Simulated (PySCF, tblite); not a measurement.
# C4H8GeNO2+: a rotation path, then NMR shifts on frames

Aim: move C4H8GeNO2+ (`[GeH3][O]C[n+]1ccoc1`) away from its starting geometry and see how NMR shifts follow the geometry.

Programs: tblite 0.8.0 and PySCF 2.14.0, with density-fitted response routines of our own. Each step states its level of theory. These are calculated values for one molecule in the gas phase, unless marked as measured. Atoms count from 0, in the outputs and in this text.

## 1. The molecule as given

16 atoms, charge 1, multiplicity 1; geometry from: GFN2-xTB.

Bonds of the start (Å): Ge0–O1 1.83, O1–C2 1.36, C2–N3 1.48, N3–C4 1.37, C4–C5 1.36, C5–O6 1.34, O6–C7 1.30, C7–N3 1.32, Ge0–H8 1.50, Ge0–H9 1.51, Ge0–H10 1.48, C2–H11 1.10, C2–H12 1.10, C4–H13 1.07, C5–H14 1.07, C7–H15 1.08.

## 2. The rotation path with GFN2-xTB

The job: settings as JSON, then the geometry in Å.

```
{"job": {"kind": "neb", "xc": "GFN2-xTB", "basis": "xTB", "atoms": [3, 2, 1, 0], "turn": 120}, "charge": 1, "multiplicity": 1}
Ge     2.628188     0.424243     0.257124
O      1.382775    -0.908032     0.377978
C      0.384265    -1.199437    -0.500530
N     -0.820982    -0.425277    -0.144980
C     -1.178282     0.796705    -0.649514
C     -2.262208     1.194904     0.066473
O     -2.537213     0.246047     0.974287
C     -1.664756    -0.702653     0.832614
H      3.058118     0.420512    -1.177415
H      1.890054     1.691180     0.604722
H      3.568311    -0.074783     1.281878
H      0.621299    -0.954889    -1.544168
H      0.125297    -2.263214    -0.417415
H     -0.654218     1.271793    -1.455259
H     -2.881457     2.071199     0.025393
H     -1.666788    -1.579355     1.457401
```

Level: GFN2-xTB climbing-image nudged elastic band, gas phase.

On the command line:

```console
$ OMP_NUM_THREADS=1 python probes_run.py task.json out
```

This one command runs all jobs of the session in turn.

Standard output:

```text
image   E - E0 / eV
  0      -0.0000
  1       0.0168
  2       0.0647
  3       0.1234
  4       0.1380
  5       0.0980
  6       0.0589
  7       0.0432
  8       0.0122
```

The final band, with the dihedral N3–C2–O1–Ge0:

| image | dihedral (°) | energy (eV) | energy (kcal/mol) |
| --- | --- | --- | --- |
| 0 | -89 | 0.000 | 0.0 |
| 1 | -69 | 0.017 | 0.4 |
| 2 | -48 | 0.065 | 1.5 |
| 3 | -22 | 0.123 | 2.8 |
| 4 | 10 | 0.138 | 3.2 |
| 5 | 39 | 0.098 | 2.3 |
| 6 | 60 | 0.059 | 1.4 |
| 7 | 81 | 0.043 | 1.0 |
| 8 | 91 | 0.012 | 0.3 |

## 3. Shielding tensors: image 0, PBE0/pcSseg-1

The job: settings as JSON, then the geometry in Å.

```
{"job": {"kind": "nmr", "xc": "PBE0", "basis": "pcSseg-1", "pop": false}, "charge": 1, "multiplicity": 1}
Ge     2.628200     0.424200     0.257100
O      1.382800    -0.908000     0.378000
C      0.384300    -1.199400    -0.500500
N     -0.821000    -0.425300    -0.145000
C     -1.178300     0.796700    -0.649500
C     -2.262200     1.194900     0.066500
O     -2.537200     0.246000     0.974300
C     -1.664800    -0.702700     0.832600
H      3.058100     0.420500    -1.177400
H      1.890100     1.691200     0.604700
H      3.568300    -0.074800     1.281900
H      0.621300    -0.954900    -1.544200
H      0.125300    -2.263200    -0.417400
H     -0.654200     1.271800    -1.455300
H     -2.881500     2.071200     0.025400
H     -1.666800    -1.579400     1.457400
```

Level: GIAO PBE0/pcSseg-1 NMR shielding, non-relativistic, gas phase.

Standard output:

```text
coarse grid: 63392 points
cycle   1  E = -2438.0740761377  dE =  1.232e+00  |g| = 1.180e+00  |ddm| = 3.705e+00
cycle   2  E = -2437.7422026754  dE =  3.319e-01  |g| = 1.748e+00  |ddm| = 1.829e+00
cycle   3  E = -2438.2245390110  dE = -4.823e-01  |g| = 3.171e-01  |ddm| = 1.391e+00
cycle   4  E = -2438.2408274978  dE = -1.629e-02  |g| = 8.237e-02  |ddm| = 2.394e-01
cycle   5  E = -2438.2414417311  dE = -6.142e-04  |g| = 3.055e-02  |ddm| = 6.217e-02
cycle   6  E = -2438.2416435059  dE = -2.018e-04  |g| = 9.608e-03  |ddm| = 2.829e-02
cycle   7  E = -2438.2416602582  dE = -1.675e-05  |g| = 2.649e-03  |ddm| = 6.584e-03
cycle   8  E = -2438.2416614203  dE = -1.162e-06  |g| = 7.734e-04  |ddm| = 1.795e-03
final grid: 134256 points
cycle   9  E = -2438.2416956531  dE =  1.027e-07  |g| = 1.213e-03  |ddm| = 1.977e-03
cycle  10  E = -2438.2416952153  dE =  4.378e-07  |g| = 1.973e-03  |ddm| = 1.703e-03
cycle  11  E = -2438.2416959206  dE = -7.053e-07  |g| = 1.127e-04  |ddm| = 1.066e-03
cycle  12  E = -2438.2416959234  dE = -2.829e-09  |g| = 2.161e-05  |ddm| = 9.133e-05
cycle  13  E = -2438.2416959235  dE = -1.000e-10  |g| = 6.487e-06  |ddm| = 1.879e-05
converged SCF energy = -2438.2416959235

GIAO shielding tensors (ppm)
atom      isotropic    diamagn.    paramagn.     s11        s22        s33       span
  0 Ge    1372.649    2757.953   -1385.304   1232.243   1300.246   1585.459    353.216
  1 O      275.136     402.070    -126.934    167.444    296.240    361.724    194.279
  2 C      104.034     241.873    -137.839     74.801    103.264    134.036     59.234
  3 N       18.046     335.585    -317.539   -103.985    -15.878    174.000    277.984
  4 C       55.930     253.426    -197.496    -30.097     63.220    134.667    164.764
  5 C       34.574     258.800    -224.226    -44.594     38.895    109.422    154.016
  6 O        1.045     394.439    -393.393   -167.831    -97.262    268.229    436.060
  7 C       27.756     254.874    -227.119    -28.154      8.538    102.883    131.036
  8 H       26.359      28.581      -2.222     20.216     22.161     36.699     16.483
  9 H       26.632      30.216      -3.584     19.172     24.572     36.152     16.980
 10 H       26.391      28.170      -1.779     19.013     22.054     38.107     19.094
 11 H       25.867      30.131      -4.264     22.212     25.570     29.818      7.605
 12 H       25.076      28.218      -3.142     20.519     24.546     30.163      9.644
 13 H       23.770      31.364      -7.594     20.991     23.828     26.491      5.500
 14 H       23.174      28.720      -5.546     19.937     24.187     25.399      5.461
 15 H       22.711      29.052      -6.342     18.712     23.435     25.985      7.273
```

It took 27 s on 1 thread of Arm Neoverse V2, shared host; peak memory 0.84 GiB.

Shifts follow as δ = σ(reference) − σ, with reference shieldings (ppm) from runs at the same level and on the same kind of geometry: ¹H TMS 31.72, ¹³C TMS 186.9, ¹⁵N NH3 267.7, ¹⁷O H2O 336.1, ⁷³Ge GeMe4 1331. The references are single molecules in the gas phase, so shifts against H2O, NH3, PH3, H3PO4 or CFCl3 are not on the usual liquid scales and can be off by tens of ppm. Each atom is listed at this fixed geometry, with no averaging over motion; a spectrum would average atoms that exchange fast.

| atoms | environment | σ (ppm) | δ (ppm) |
| --- | --- | --- | --- |
| C7 | aromatic CH between two ring heteroatoms | 27.8 | 159.2 |
| C5 | aromatic CH next to the ring oxygen | 34.6 | 152.4 |
| C4 | aromatic CH next to a ring nitrogen | 55.9 | 131.0 |
| C2 | sp3 CH2 bonded to N and O | 104.0 | 82.9 |
| H15 | hydrogen on an aromatic CH between two ring heteroatoms | 22.71 | 9.01 |
| H14 | hydrogen on an aromatic CH next to the ring oxygen | 23.17 | 8.54 |
| H13 | hydrogen on an aromatic CH next to a ring nitrogen | 23.77 | 7.95 |
| H12 | hydrogen on an sp3 CH2 bonded to N and O | 25.08 | 6.64 |
| H11 | hydrogen on an sp3 CH2 bonded to N and O | 25.87 | 5.85 |
| H8 | hydrogen on a germanium bonded to O | 26.36 | 5.36 |
| H10 | hydrogen on a germanium bonded to O | 26.39 | 5.33 |
| H9 | hydrogen on a germanium bonded to O | 26.63 | 5.09 |
| Ge0 | germanium bonded to O, 3 H | 1373 | -42 |
| O6 | aromatic ring oxygen | 1.0 | 335.0 |
| O1 | oxygen bonded to C, Ge | 275.1 | 60.9 |
| N3 | cationic ring nitrogen | 18.0 | 249.7 |

Ring of atoms N3, C4, C5, O6, C7: NICS(0) -12.7, NICS(1) -10.1, NICS(1)zz -27.2 ppm (means of both faces).

## 4. NMR shieldings: image 2, PBE0/pcSseg-1

The job: settings as JSON, then the geometry in Å.

```
{"job": {"kind": "nmr", "xc": "PBE0", "basis": "pcSseg-1", "pop": false}, "charge": 1, "multiplicity": 1}
Ge     2.268000     0.488900     0.427700
O      1.483100    -1.120300     0.128900
C      0.359800    -1.411400    -0.589100
N     -0.732200    -0.499800    -0.212600
C     -1.037500     0.677000    -0.844300
C     -1.945800     1.303200    -0.051000
O     -2.170900     0.528800     1.020900
C     -1.435500    -0.533300     0.905000
H      2.179500     1.267600    -0.854800
H      1.387700     1.125600     1.475100
H      3.593400     0.030700     0.883300
H      0.502500    -1.305100    -1.672500
H      0.046900    -2.437500    -0.354600
H     -0.611700     0.964400    -1.785500
H     -2.463100     2.240100    -0.138400
H     -1.431900    -1.310100     1.650700
```

Method: GIAO PBE0/pcSseg-1 NMR shielding, non-relativistic, gas phase.

Standard output:

```text
coarse grid: 63392 points
cycle   1  E = -2438.0658801415  dE =  1.257e+00  |g| = 1.188e+00  |ddm| = 3.716e+00
cycle   2  E = -2437.7128425163  dE =  3.530e-01  |g| = 1.780e+00  |ddm| = 1.863e+00
cycle   3  E = -2438.2197736971  dE = -5.069e-01  |g| = 3.209e-01  |ddm| = 1.424e+00
cycle   4  E = -2438.2365099906  dE = -1.674e-02  |g| = 8.308e-02  |ddm| = 2.473e-01
cycle   5  E = -2438.2371465269  dE = -6.365e-04  |g| = 2.793e-02  |ddm| = 6.074e-02
cycle   6  E = -2438.2373117290  dE = -1.652e-04  |g| = 1.008e-02  |ddm| = 2.734e-02
cycle   7  E = -2438.2373311065  dE = -1.938e-05  |g| = 2.729e-03  |ddm| = 7.144e-03
cycle   8  E = -2438.2373323375  dE = -1.231e-06  |g| = 7.650e-04  |ddm| = 1.776e-03
final grid: 134256 points
cycle   9  E = -2438.2373675465  dE =  4.390e-08  |g| = 1.162e-03  |ddm| = 2.317e-03
cycle  10  E = -2438.2373671494  dE =  3.971e-07  |g| = 1.893e-03  |ddm| = 1.602e-03
cycle  11  E = -2438.2373677872  dE = -6.378e-07  |g| = 1.165e-04  |ddm| = 9.991e-04
cycle  12  E = -2438.2373677903  dE = -3.054e-09  |g| = 2.485e-05  |ddm| = 9.778e-05
cycle  13  E = -2438.2373677904  dE = -1.223e-10  |g| = 7.663e-06  |ddm| = 2.290e-05
converged SCF energy = -2438.2373677904

GIAO shielding tensors (ppm)
atom      isotropic    diamagn.    paramagn.     s11        s22        s33       span
  0 Ge    1400.097    2758.956   -1358.859   1296.806   1318.686   1584.799    287.992
  1 O      278.767     401.026    -122.259    174.804    272.691    388.805    214.001
  2 C      104.931     240.477    -135.546     77.985    103.502    133.305     55.320
  3 N       21.822     336.856    -315.033    -98.089    -10.748    174.305    272.394
  4 C       55.076     254.776    -199.700    -30.677     61.944    133.962    164.639
  5 C       33.844     257.722    -223.878    -46.392     37.898    110.027    156.419
  6 O        0.327     394.557    -394.230   -165.978   -100.332    267.290    433.267
  7 C       27.834     255.404    -227.570    -28.162      7.613    104.052    132.214
  8 H       26.632      29.924      -3.293     20.140     23.270     36.484     16.344
  9 H       27.521      31.011      -3.491     20.101     25.873     36.588     16.486
 10 H       26.454      28.153      -1.700     19.185     21.550     38.625     19.440
 11 H       25.598      28.989      -3.391     21.387     24.954     30.453      9.066
 12 H       24.996      27.549      -2.553     20.800     23.971     30.216      9.416
 13 H       23.702      31.636      -7.934     21.217     23.689     26.200      4.983
 14 H       23.121      28.756      -5.635     19.959     24.028     25.376      5.417
 15 H       22.688      29.403      -6.715     18.805     23.257     26.004      7.199
```

It took 27 s on 1 thread of Arm Neoverse V2, shared host; peak memory 0.98 GiB.

Key values: δ C7 159.1, C5 153.1, C4 131.8, C2 82.0, H15 9.03, H14 8.60 ppm.

(Part 1 of 2 ends here.)
